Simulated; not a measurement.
# O: the cost of one run

Method: DFT PBEsol, scalar-relativistic, plane waves, PAW.

1 further run of the same task is left out (set aside as unsound or not needed).

### Step 1. The structure to begin with

It takes space group P4_12_12 (No. 92, tetragonal). The conventional cell has a = 4.706 Å, b = 4.706 Å, c = 4.989 Å, α = 90.00°, β = 90.00°, γ = 90.00°. O (site symmetry 1) is surrounded by 1 O at 1.29 Å. O (site symmetry 2) has 2 O at 1.29 Å as nearest neighbours.

Structure file:

```cif
data_structure
_symmetry_space_group_name_H-M 'P 1'
_symmetry_Int_Tables_number 1
_cell_length_a 4.7060
_cell_length_b 4.7060
_cell_length_c 4.9889
_cell_angle_alpha 90.000
_cell_angle_beta 90.000
_cell_angle_gamma 90.000
_cell_volume 110.49
loop_
_atom_site_label
_atom_site_type_symbol
_atom_site_fract_x
_atom_site_fract_y
_atom_site_fract_z
_atom_site_occupancy
O1 O 0.59557 0.26497 0.50712 1
O2 O 0.40443 0.73503 0.00712 1
O3 O 0.76497 0.90443 0.25712 1
O4 O 0.23503 0.09557 0.75712 1
O5 O 0.73503 0.40443 0.99288 1
O6 O 0.26497 0.59557 0.49288 1
O7 O 0.90443 0.76497 0.74288 1
O8 O 0.09557 0.23503 0.24288 1
O9 O 0.96935 0.03065 0.75000 1
O10 O 0.03065 0.96935 0.25000 1
O11 O 0.53065 0.53065 0.50000 1
O12 O 0.46935 0.46935 0.00000 1
```

The structure comes from the Materials Project (structure only).

### Step 2. A distortion of lower symmetry

The change: strain xx, yy, zz, yz, xz, xy = -1.3, -1.3, +7.7, +0.0, +0.0, +0.0 %; atoms moved by 0.06 Å root mean square, at most 0.08 Å.

File input.yaml:

```yaml
crystal:
  lattice:
    - [4.6451524071, 0.0, 0.0]
    - [0.0, 4.6451524071, 0.0]
    - [0.0, 0.0, 5.3733611338]
  atoms:
    - { symbol: O, position: [0.5921182103, 0.2617533001, 0.5016940494] }
    - { symbol: O, position: [0.4078817897, 0.7382466999, 0.0016940494] }
    - { symbol: O, position: [0.7617533001, 0.9078817897, 0.2516940494] }
    - { symbol: O, position: [0.2382466999, 0.0921182103, 0.7516940494] }
    - { symbol: O, position: [0.744711699, 0.3978923869, 0.9959575618] }
    - { symbol: O, position: [0.255288301, 0.6021076131, 0.4959575618] }
    - { symbol: O, position: [0.8978923869, 0.755288301, 0.7459575618] }
    - { symbol: O, position: [0.1021076131, 0.244711699, 0.2459575618] }
    - { symbol: O, position: [0.9793055908, 0.0172370158, 0.7523483887] }
    - { symbol: O, position: [0.0206944092, 0.9827629842, 0.2523483887] }
    - { symbol: O, position: [0.5172370158, 0.5206944092, 0.5023483887] }
    - { symbol: O, position: [0.4827629842, 0.4793055908, 0.0023483887] }
basis:
  ecutwfc: 420
kpoints:
  mp_grid: { grid: [6, 6, 6] }
hamiltonian:
  xc: pbesol
scf:
  occupations: { method: gaussian, width: 0.02 }
output:
  forces: true
  stress: true
  eigenvalues: true
```

The run is started by

```
$ dft run input.yaml --threads 2 --pin off --max-ram 3584MiB --backend cpu --events-out ev --progress --plain --runs-dir out
```

Q: Estimate wall time and peak memory on 2 threads of Arm Neoverse N1, shared host.

About 20 s, with a peak of 0.42 GiB.
